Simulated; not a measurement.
# B3Br: one candidate structure, part 3 of 4

Where does B3Br go from the start given, anti-ScCl3 type (R-3, No. 148)?

DFT PBE, scalar-relativistic, plane waves, PAW.

## 4. The relaxation (candidate A)

input.yaml reads:

```yaml
crystal:
  lattice:
    - [2.1391015527, 1.2350108573, 8.1720217845]
    - [-2.1391015527, 1.2350108573, 8.1720217845]
    - [0.0, -2.4700217146, 8.1720217845]
  atoms:
    - { symbol: B, position: [0.0980216579, 0.6451649867, 0.7999153082] }
    - { symbol: B, position: [0.6451649867, 0.7999153082, 0.0980216579] }
    - { symbol: B, position: [0.7999153082, 0.0980216579, 0.6451649867] }
    - { symbol: B, position: [0.9019783421, 0.3548350133, 0.2000846918] }
    - { symbol: B, position: [0.3548350133, 0.2000846918, 0.9019783421] }
    - { symbol: B, position: [0.2000846918, 0.9019783421, 0.3548350133] }
    - { symbol: Br, position: [0.5966414311, 0.5966414311, 0.5966414311] }
    - { symbol: Br, position: [0.4033585689, 0.4033585689, 0.4033585689] }
basis:
  ecutwfc: 420
kpoints:
  mp_grid: { grid: [6, 6, 6] }
hamiltonian:
  xc: pbe
scf:
  occupations: { method: gaussian, width: 0.02 }
output:
  forces: true
  stress: true
  eigenvalues: true
relax:
  adjacent_minimum: "off"
  f_tol: 0.01
  max_steps: 80
  cell: { stress_tol: 0.05 }
```

Command:

```
> dft run input.yaml --threads 1 --pin off --max-ram 2560MiB --backend cpu --events-out ev --progress --plain --runs-dir out
```

Log:

```text
Warning: RAYON_NUM_THREADS=1 ignored (pool sized by the plan → 1); use --threads N
basis.fft_grid_basis auto: the FFT boxes are laid along the combinations [[1, 0, -1], [0, 1, -1], [0, 0, 1]] of the cell's own vectors, 4.278, 4.278 and 8.537 Å long. The dense box has 30×30×60 points. Along the cell's own vectors, as sized, it would have 60×60×60, 4.00 times as many. Of the 6 symmetry operations that the crystal satisfies within crystal.symmetry.tolerance (time reversal apart; of a slab, those that keep its plane) the dense box along the cell's own vectors carries 6, and the one as laid loses 4 of those. basis.fft_grid_basis: typed keeps the cell's own vectors: state it where this run's energies or levels are differenced outside the engine with another run's, or held beside a run that keeps those vectors.
Engine: dft, x86_64-unknown-linux-gnu
Pseudopotentials: kind: paw
Pseudopotential: B, paw, valence charge 3, recommended cutoff 420 eV (normal), B.paw
Pseudopotential: Br, paw, valence charge 7, recommended cutoff 420 eV (normal), Br.paw
Functional definition: PBE
  parameter kappa = 0.804
  parameter beta = 0.06672455060314922
  exchange = pbe_x(kappa = kappa, mu = beta*pi^2/3)
  correlation = pbe_c(beta = beta)
Crystal: 8 atoms, lattice volume = 129.534 Å³
Basis set: ecut = 420 eV, 2541 PW (Γ), FFT grids on a1−a3, a2−a3, a3, exchange–correlation on 60×60×120 points (8 copies of the dense FFT grid, shifted against one another)
Bands: 24, of which v1, the nominal top of the filled ones, is band 16 counted from 1 (15 counted from 0)
Symmetry: 6 space group operations
Space group: R-3 (ITA 148), of the structure as read, at distance tolerance 5.1e-5 Å
k-points: 40 of 216
Non-local potential: B, projectors of the file, l = 0: 2, l = 1: 2, l = 2: 1
Non-local potential: Br, projectors of the file, l = 0: 2, l = 1: 2, l = 2: 2
PAW form: soft (Blöchl's): semilocal exchange-correlation on the pseudo side does not see the compensation charge
PAW one-centre angular grid: B, 110 points (default); XC on 64 Gauss nodes
PAW one-centre angular grid: Br, 110 points (default); XC on 64 Gauss nodes
Initial density: superposition of atomic densities (neutral atoms: chi_scale 0, normalization atom), corrected by the library's trained network
Initial wavefunctions: pseudopotential atomic-orbital guess
Functional: x = pbe(κ = 0.804, μ = 0.2195149727645171), c = pbe(β = 0.06672455060314922)
SCF iter   1: F=—  HF=-6499.478388 eV  |F-HF|=—  |Δ(HF+E_count)|=         —  Δρ=7.64e-3  dr2=2.02e-1  ethr=1.77e-3  ⟨swp⟩=8.4  Hψ=5987  notcnv=0  defer=2
preconditioner: auto → Resta (q_TF=auto, 2.161 Å⁻¹)  ε∞=3.9  [insulator: Δε(μ)=1.018 eV  Ē_g=10.820 eV  σ=0.020 eV  W_gap=1.00  n_scr=28 (ndim 8)  ℏωp=18.5 eV  f_vac=0.103  D(μ)=0.00/eV (n_scr^D=0)  ε∞_Penn≈3.9]
SCF iter   2: F=—  HF=-6499.447276 eV  |F-HF|=—  |Δ(HF+E_count)|=   3.11e-2  Δρ=3.78e-3  dr2=1.48e-2  ethr=6.31e-4  ⟨swp⟩=2.1  Hψ=1549  notcnv=0  defer=87
SCF iter   3: F=—  HF=-6499.446910 eV  |F-HF|=—  |Δ(HF+E_count)|=   3.66e-4  Δρ=1.79e-3  dr2=3.23e-3  ethr=4.62e-5  ⟨swp⟩=2.6  Hψ=1610  notcnv=0  defer=88
SCF iter   4: F=—  HF=-6499.447229 eV  |F-HF|=—  |Δ(HF+E_count)|=   3.19e-4  Δρ=2.07e-4  dr2=9.71e-5  ethr=1.01e-5  ⟨swp⟩=2.5  Hψ=1652  notcnv=0  defer=88
SCF iter   5: F=—  HF=-6499.447307 eV  |F-HF|=—  |Δ(HF+E_count)|=   7.75e-5  Δρ=6.29e-5  dr2=9.36e-6  ethr=3.04e-7  ⟨swp⟩=2.0  Hψ=1405  notcnv=0  defer=88
SCF iter   6: F=—  HF=-6499.447318 eV  |F-HF|=—  |Δ(HF+E_count)|=   1.10e-5  Δρ=1.15e-5  dr2=2.55e-7  ethr=2.93e-8  ⟨swp⟩=2.1  Hψ=1441  notcnv=0  defer=88
SCF iter   7: F=-6499.447318 eV  HF=-6499.447318 eV  |F-HF|=3.75e-8  |Δ(HF+E_count)|=   5.66e-7  Δρ=2.80e-6  dr2=1.58e-8  ethr=3.13e-10  ⟨swp⟩=12.4  Hψ=5608  notcnv=0
SCF 1 converged in 7 iterations: F = -6499.447318 eV  dr2 = 1.58e-8
relax step   1: F+E_penalty+E_count = -6499.44731835 eV  Δ(F+E_penalty+E_count) = +0.000e0 eV  max|allowed force component| = 1.062e-2 eV/Å  Δτ_max = 0.0000 Å  P = +0.035 GPa  Ω = 129.534 Å³  (7 SCF iters, dr2 threshold 1.00e-7 eV, accepted)
Crystal: 8 atoms, lattice volume = 129.888 Å³
Initial density: handed on by an earlier stage of this run
Initial wavefunctions: those handed on with the density
iter 1 solved again at ethr=7.61e-6 eV; its pass at ethr=3.10e-3 eV (dr2=2.43e-3 eV) is discarded
SCF iter   1: F=—  HF=-6499.447640 eV  |F-HF|=—  |Δ(HF+E_count)|=         —  Δρ=5.15e-4  dr2=2.43e-3  ethr=7.61e-6  ⟨swp⟩=3.4  Hψ=5293  notcnv=0
preconditioner: auto → Resta (q_TF=auto, 2.160 Å⁻¹)  ε∞=3.9  [insulator: Δε(μ)=0.967 eV  Ē_g=10.790 eV  σ=0.020 eV  W_gap=1.00  n_scr=28 (ndim 8)  ℏωp=18.4 eV  f_vac=0.106  D(μ)=0.00/eV (n_scr^D=0)  ε∞_Penn≈3.9]
SCF iter   2: F=—  HF=-6499.447220 eV  |F-HF|=—  |Δ(HF+E_count)|=   4.20e-4  Δρ=1.99e-4  dr2=6.49e-5  ethr=7.60e-6  ⟨swp⟩=1.4  Hψ=983  notcnv=0
SCF iter   3: F=—  HF=-6499.447219 eV  |F-HF|=—  |Δ(HF+E_count)|=   1.05e-6  Δρ=1.04e-4  dr2=1.96e-5  ethr=2.03e-7  ⟨swp⟩=2.2  Hψ=1455  notcnv=0
SCF iter   4: F=—  HF=-6499.447217 eV  |F-HF|=—  |Δ(HF+E_count)|=   2.06e-6  Δρ=2.07e-5  dr2=2.20e-6  ethr=6.14e-8  ⟨swp⟩=2.0  Hψ=1570  notcnv=0
SCF iter   5: F=—  HF=-6499.447217 eV  |F-HF|=—  |Δ(HF+E_count)|=   1.10e-8  Δρ=6.50e-6  dr2=9.85e-8  ethr=6.86e-9  ⟨swp⟩=2.3  Hψ=1346  notcnv=0
SCF iter   6: F=-6499.447217 eV  HF=-6499.447217 eV  |F-HF|=6.86e-9  |Δ(HF+E_count)|=   1.09e-7  Δρ=1.43e-6  dr2=5.81e-9  ethr=1.69e-10  ⟨swp⟩=7.5  Hψ=4721  notcnv=0
SCF 2 converged in 6 iterations: F = -6499.447217 eV  dr2 = 5.81e-9
relax step   2: F+E_penalty+E_count = -6499.44721748 eV  Δ(F+E_penalty+E_count) = +1.009e-4 eV  max|allowed force component| = 1.106e-2 eV/Å  Δτ_max = 0.0033 Å  P = -0.015 GPa  Ω = 129.888 Å³  energy of the carried Pulay correction = -3.021e-4 eV  (6 SCF iters, dr2 threshold 5.42e-8 eV, accepted)
Crystal: 8 atoms, lattice volume = 130.721 Å³
Basis set: ecut = 420 eV, 2553 PW (Γ), FFT grids on a1−a3, a2−a3, a3, exchange–correlation on 60×60×120 points (8 copies of the dense FFT grid, shifted against one another)
iter 1 solved again at ethr=3.68e-5 eV; its pass at ethr=3.10e-3 eV (dr2=1.18e-2 eV) is discarded
SCF iter   1: F=—  HF=-6499.448856 eV  |F-HF|=—  |Δ(HF+E_count)|=         —  Δρ=1.12e-3  dr2=1.19e-2  ethr=3.68e-5  ⟨swp⟩=3.3  Hψ=5596  notcnv=0
preconditioner: auto → Resta (q_TF=auto, 2.158 Å⁻¹)  ε∞=3.9  [insulator: Δε(μ)=0.984 eV  Ē_g=10.791 eV  σ=0.020 eV  W_gap=1.00  n_scr=28 (ndim 8)  ℏωp=18.4 eV  f_vac=0.112  D(μ)=0.00/eV (n_scr^D=0)  ε∞_Penn≈3.9]
SCF iter   2: F=—  HF=-6499.446828 eV  |F-HF|=—  |Δ(HF+E_count)|=   2.03e-3  Δρ=4.62e-4  dr2=3.31e-4  ethr=3.68e-5  ⟨swp⟩=2.4  Hψ=1349  notcnv=0
SCF iter   3: F=—  HF=-6499.446808 eV  |F-HF|=—  |Δ(HF+E_count)|=   2.00e-5  Δρ=2.39e-4  dr2=9.77e-5  ethr=1.03e-6  ⟨swp⟩=2.4  Hψ=1530  notcnv=0
SCF iter   4: F=—  HF=-6499.446793 eV  |F-HF|=—  |Δ(HF+E_count)|=   1.45e-5  Δρ=5.55e-5  dr2=1.34e-5  ethr=3.05e-7  ⟨swp⟩=2.4  Hψ=1524  notcnv=0
SCF iter   5: F=—  HF=-6499.446791 eV  |F-HF|=—  |Δ(HF+E_count)|=   2.09e-6  Δρ=1.55e-5  dr2=8.19e-7  ethr=4.18e-8  ⟨swp⟩=2.3  Hψ=1343  notcnv=0
SCF iter   6: F=—  HF=-6499.446793 eV  |F-HF|=—  |Δ(HF+E_count)|=   1.67e-6  Δρ=3.41e-6  dr2=3.40e-8  ethr=2.56e-9  ⟨swp⟩=2.6  Hψ=1633  notcnv=0
SCF iter   7: F=-6499.446793 eV  HF=-6499.446793 eV  |F-HF|=2.90e-9  |Δ(HF+E_count)|=   4.16e-8  Δρ=8.82e-7  dr2=1.62e-9  ethr=2.39e-11  ⟨swp⟩=7.5  Hψ=4760  notcnv=0
SCF 3 converged in 7 iterations: F = -6499.446793 eV  dr2 = 1.62e-9
relax step   3: F+E_penalty+E_count = -6499.44679281 eV  Δ(F+E_penalty+E_count) = +4.247e-4 eV  max|allowed force component| = 1.049e-2 eV/Å  Δτ_max = 0.0143 Å  P = -0.022 GPa  Ω = 130.721 Å³  energy of the carried Pulay correction = -1.008e-3 eV  (7 SCF iters, dr2 threshold 7.64e-9 eV, accepted)
Crystal: 8 atoms, lattice volume = 131.329 Å³
iter 1 solved again at ethr=1.91e-5 eV; its pass at ethr=3.10e-3 eV (dr2=6.11e-3 eV) is discarded
SCF iter   1: F=—  HF=-6499.447434 eV  |F-HF|=—  |Δ(HF+E_count)|=         —  Δρ=8.04e-4  dr2=6.17e-3  ethr=1.91e-5  ⟨swp⟩=3.0  Hψ=5514  notcnv=0
preconditioner: auto → Resta (q_TF=auto, 2.156 Å⁻¹)  ε∞=3.9  [insulator: Δε(μ)=0.986 eV  Ē_g=10.788 eV  σ=0.020 eV  W_gap=1.00  n_scr=28 (ndim 8)  ℏωp=18.3 eV  f_vac=0.118  D(μ)=0.00/eV (n_scr^D=0)  ε∞_Penn≈3.9]
SCF iter   2: F=—  HF=-6499.446393 eV  |F-HF|=—  |Δ(HF+E_count)|=   1.04e-3  Δρ=3.42e-4  dr2=1.80e-4  ethr=1.91e-5  ⟨swp⟩=2.2  Hψ=1276  notcnv=0
SCF iter   3: F=—  HF=-6499.446381 eV  |F-HF|=—  |Δ(HF+E_count)|=   1.28e-5  Δρ=1.74e-4  dr2=5.27e-5  ethr=5.64e-7  ⟨swp⟩=2.4  Hψ=1528  notcnv=0
SCF iter   4: F=—  HF=-6499.446367 eV  |F-HF|=—  |Δ(HF+E_count)|=   1.33e-5  Δρ=4.62e-5  dr2=7.79e-6  ethr=1.65e-7  ⟨swp⟩=2.6  Hψ=1601  notcnv=0
SCF iter   5: F=—  HF=-6499.446365 eV  |F-HF|=—  |Δ(HF+E_count)|=   1.81e-6  Δρ=1.12e-5  dr2=4.97e-7  ethr=2.43e-8  ⟨swp⟩=2.1  Hψ=1276  notcnv=0
SCF iter   6: F=—  HF=-6499.446367 eV  |F-HF|=—  |Δ(HF+E_count)|=   1.44e-6  Δρ=2.50e-6  dr2=1.70e-8  ethr=1.55e-9  ⟨swp⟩=2.5  Hψ=1593  notcnv=0
SCF iter   7: F=-6499.446367 eV  HF=-6499.446367 eV  |F-HF|=1.39e-9  |Δ(HF+E_count)|=   2.37e-8  Δρ=7.24e-7  dr2=1.10e-9  ethr=2.15e-11  ⟨swp⟩=6.8  Hψ=4469  notcnv=0
SCF 4 converged in 7 iterations: F = -6499.446367 eV  dr2 = 1.10e-9
relax step   4: F+E_penalty+E_count = -6499.44636683 eV  Δ(F+E_penalty+E_count) = +4.260e-4 eV  max|allowed force component| = 4.746e-3 eV/Å  Δτ_max = 0.0120 Å  P = -0.001 GPa  Ω = 131.329 Å³  energy of the carried Pulay correction = -1.521e-3 eV  (7 SCF iters, dr2 threshold 6.88e-9 eV, accepted)
Initial wavefunctions: pseudopotential atomic-orbital guess (no wavefunctions were taken with the density)
iter 1 solved again at ethr=1.07e-6 eV; its pass at ethr=3.10e-3 eV (dr2=3.44e-4 eV) is discarded
SCF iter   1: F=—  HF=-6499.447843 eV  |F-HF|=—  |Δ(HF+E_count)|=         —  Δρ=3.25e-5  dr2=1.86e-7  ethr=1.07e-6  ⟨swp⟩=3.5  Hψ=8905  notcnv=0
eigensolver tolerance schedule: the retry pair's looser diagonalisation over-reported the residual by 1850.14 of it (diagonalisation noise at 1.79 of the residual, at the tolerance the schedule requests for it); recorded, not acted on — ethr = c·dr2/N_el stays at c = 1.0e-1
preconditioner: auto → Resta (q_TF=auto, 2.156 Å⁻¹)  ε∞=3.9  [insulator: Δε(μ)=0.973 eV  Ē_g=10.782 eV  σ=0.020 eV  W_gap=1.00  n_scr=28 (ndim 8)  ℏωp=18.3 eV  f_vac=0.117  D(μ)=0.00/eV (n_scr^D=0)  ε∞_Penn≈3.9]
SCF iter   2: F=—  HF=-6499.447838 eV  |F-HF|=—  |Δ(HF+E_count)|=   4.43e-6  Δρ=1.74e-5  dr2=5.01e-8  ethr=5.81e-10  ⟨swp⟩=4.2  Hψ=2525  notcnv=0
SCF iter   3: F=—  HF=-6499.447839 eV  |F-HF|=—  |Δ(HF+E_count)|=   8.44e-7  Δρ=5.34e-6  dr2=6.03e-9  ethr=1.56e-10  ⟨swp⟩=2.0  Hψ=1566  notcnv=0
SCF iter   4: F=—  HF=-6499.447839 eV  |F-HF|=—  |Δ(HF+E_count)|=   7.94e-8  Δρ=5.14e-7  dr2=2.78e-10  ethr=1.89e-11  ⟨swp⟩=2.5  Hψ=1646  notcnv=0
SCF iter   5: F=-6499.447839 eV  HF=-6499.447839 eV  |F-HF|=4.55e-11  |Δ(HF+E_count)|=  1.82e-11  Δρ=2.39e-7  dr2=4.95e-11  ethr=1.00e-12  ⟨swp⟩=6.2  Hψ=3947  notcnv=0
SCF 5 converged in 5 iterations: F = -6499.447839 eV  dr2 = 4.95e-11
relax step   5: F+E_penalty+E_count = -6499.44783919 eV  Δ(F+E_penalty+E_count) = -1.472e-3 eV  max|allowed force component| = 4.721e-3 eV/Å  Δτ_max = 0.0000 Å  P = +0.012 GPa  Ω = 131.329 Å³  stress off target by 1.80e-2 GPa  SCF on the basis re-selected at this cell (its energy is not comparable with the rows above)  (5 SCF iters)
basis re-selected at this cell: Δ(F+E_penalty+E_count) = -1.472e-3 eV, ΔP = +0.013 GPa vs the last step (what re-selecting the basis moved, of the pressure what is left beyond the Pulay correction that the steps carried, after the strain that the cell walked since its last selection, with what the two solves' SCF thresholds leave and, on support functions, any second-order correction that the steps lacked; it is no measure of the basis error at this ecutwfc). This SCF's stress stands 1.80e-2 GPa from its target on what of the cell is left free (relax.cell.stress_tol is 5.00e-2 GPa) and its largest allowed force component is 4.72e-3 eV/Å (relax.f_tol is 1.00e-2 eV/Å): within both
SCF converged after 5 iterations
Free energy (F): -6499.447839 eV
Harris-Foulkes:  -6499.447839 eV  (|F-HF|=4.55e-11)
Internal energy: -6499.447839 eV  (E = F + TS)
E sigma→0 (E₀):  -6499.447839 eV
Fermi energy:    3.552669 eV
--- Per-component energies (eV) ---
  E_band       = -93.815752
  E_kinetic    = 556.451213
  E_local      = -1463.903471  (includes V_loc(G=0)·N_el)
  E_nonlocal   = 209.750022
  E_hartree    = 537.159837
  E_xc         = -717.823605
  E_vxc        = -430.757937  (∫ρ·V_xc dr)
  E_paw        = -4965.283516  (= ΣΔE_a)
  E_vpaw       = -39.675275  (= ΣTr[D̂ρ^β])
  E_aug_tail   = -0.000017  (compensation charges beyond the density's cutoff)
  E_ewald      = -655.798301
  E_smearing   = -0.000000  (= −TS)
  E_closure    = -0.000000  (closes the sum)
  Σ components = -6499.447839   (vs F -6499.447839, Δ=0.00e0)
--- Forces (eV/Å), atoms counted from 1 ---
  atom   1  B      0.00169686     0.00043620     0.00472118
  atom   2  B     -0.00047067    -0.00168762     0.00472118
  atom   3  B     -0.00122619     0.00125143     0.00472118
  atom   4  B     -0.00169686    -0.00043620    -0.00472118
  atom   5  B      0.00047067     0.00168762    -0.00472118
  atom   6  B      0.00122619    -0.00125143    -0.00472118
  atom   7  Br    -0.00000000     0.00000000    -0.00236818
  atom   8  Br     0.00000000    -0.00000000     0.00236818
  max |Σ_I F_I| component: 6.94e-18 eV/Å
--- Stress (GPa, compression-positive) ---
        0.009625       0.000000      -0.000000
       -0.000000       0.009625       0.000000
        0.000000       0.000000       0.017985
  P = ⅓ Tr σ = 0.0124 GPa (0.124 kbar)
--- Band table (eV; the first three rows and the last of 40) ---
  k-point 0: bands = ["-12.1333", "-11.1072", "-10.2709", "-5.5808", "-4.6900", "-4.6900", "-2.6346", "-2.3274", "-2.1998", "-2.1998", "1.0485", "1.2092", "1.2092", "2.0186", "2.0186", "2.7922", "5.0501", "5.7369", "5.7369", "7.1375", "7.1375", "8.8667", "10.0186", "11.6751"]
  k-point 1: bands = ["-11.9644", "-11.0678", "-10.2401", "-6.7126", "-4.9472", "-4.3102", "-3.3463", "-1.9753", "-1.7382", "-0.5485", "0.6298", "1.0445", "1.1411", "1.5874", "2.0129", "2.9125", "4.4906", "5.6549", "6.5318", "7.3741", "7.5448", "9.7341", "10.3642", "11.1343"]
  k-point 2: bands = ["-11.5313", "-10.9864", "-10.1580", "-8.1083", "-5.3190", "-4.8778", "-2.8063", "-1.4528", "-0.7799", "0.0221", "0.4789", "0.7241", "1.1334", "1.5891", "2.2347", "2.9459", "4.1634", "5.4777", "6.9354", "8.1771", "8.2386", "9.3731", "9.7052", "10.7817"]
  k-point 39: bands = ["-12.1162", "-11.1671", "-10.2200", "-5.5849", "-4.6900", "-4.6900", "-2.5719", "-2.4445", "-2.2011", "-2.2011", "1.2539", "1.2539", "1.4517", "1.9624", "1.9624", "2.1640", "5.5756", "5.7112", "5.7112", "7.2194", "7.2194", "9.0798", "9.7100", "10.9255"]
--- Relaxed structure (4 steps of the walk, 4 accepted, 1 SCFs on fresh bases) ---
  F+E_penalty+E_count = -6499.44783919 eV   max|allowed force component| = 4.721e-3 eV/Å   (the final SCF, on the basis selected at the relaxed cell)
  cell:  # Å, volume = 131.3293 Å³
    - [2.139067924318398, 1.234991441920122, 8.28556281414739]
    - [-2.139067924318398, 1.234991441920122, 8.28556281414739]
    - [7.998116949267519e-22, -2.469982883840243, 8.28556281414739]
  atoms:
    - { symbol: B, position: [0.0977410071299945, 0.6450016105933245, 0.7996837670081275] }
    - { symbol: B, position: [0.6450016105933247, 0.7996837670081274, 0.0977410071299945] }
    - { symbol: B, position: [0.7996837670081274, 0.09774100712999456, 0.6450016105933247] }
    - { symbol: B, position: [0.9022589928700053, 0.3549983894066752, 0.2003162329918724] }
    - { symbol: B, position: [0.35499838940667516, 0.20031623299187234, 0.9022589928700055] }
    - { symbol: B, position: [0.20031623299187234, 0.9022589928700053, 0.3549983894066752] }
    - { symbol: Br, position: [0.5954349133509725, 0.5954349133509725, 0.5954349133509725] }
    - { symbol: Br, position: [0.4045650866490273, 0.4045650866490273, 0.4045650866490273] }
```

It took 54 s on 1 thread of Intel Xeon Platinum 8259CL at 2.50GHz (Skylake/Cascade Lake), shared host; peak memory 0.48 GiB.

The steps of the relaxation:

| step | energy from step 1 (eV/cell) | largest force component (eV/Å) | pressure (GPa) | volume (Å³) |
| --- | --- | --- | --- | --- |
| 1 | 0.0000 | 0.0106 | 0.04 | 129.53 |
| 2 | 0.0001 | 0.0111 | -0.01 | 129.89 |
| 3 | 0.0005 | 0.0105 | -0.02 | 130.72 |
| 4 | 0.0010 | 0.0047 | 0.00 | 131.33 |
| 5 | -0.0005 | 0.0047 | 0.01 | 131.33 |

Step 1 is the start. Step 5 repeats the geometry before it on a plane-wave basis chosen anew for that cell, so its energy need not be comparable with the rows above.

Lengths and angles in the start's conventional setting:

|  | before | after | change |
| --- | --- | --- | --- |
| a (Å) | 4.278 | 4.278 | 0.0 % |
| b (Å) | 4.278 | 4.278 | 0.0 % |
| c (Å) | 24.516 | 24.857 | +1.4 % |
| volume (Å³/atom) | 16.19 | 16.42 | +1.4 % |
| shortest distance (Å) | 1.706 | 1.705 | 0.0 % |
| space group (0.01 Å) | R-3 | R-3 | same |

Forces and stress were held to the start's 6 operations: a distortion of lower symmetry was not tested.

[end of part 3 of 4]
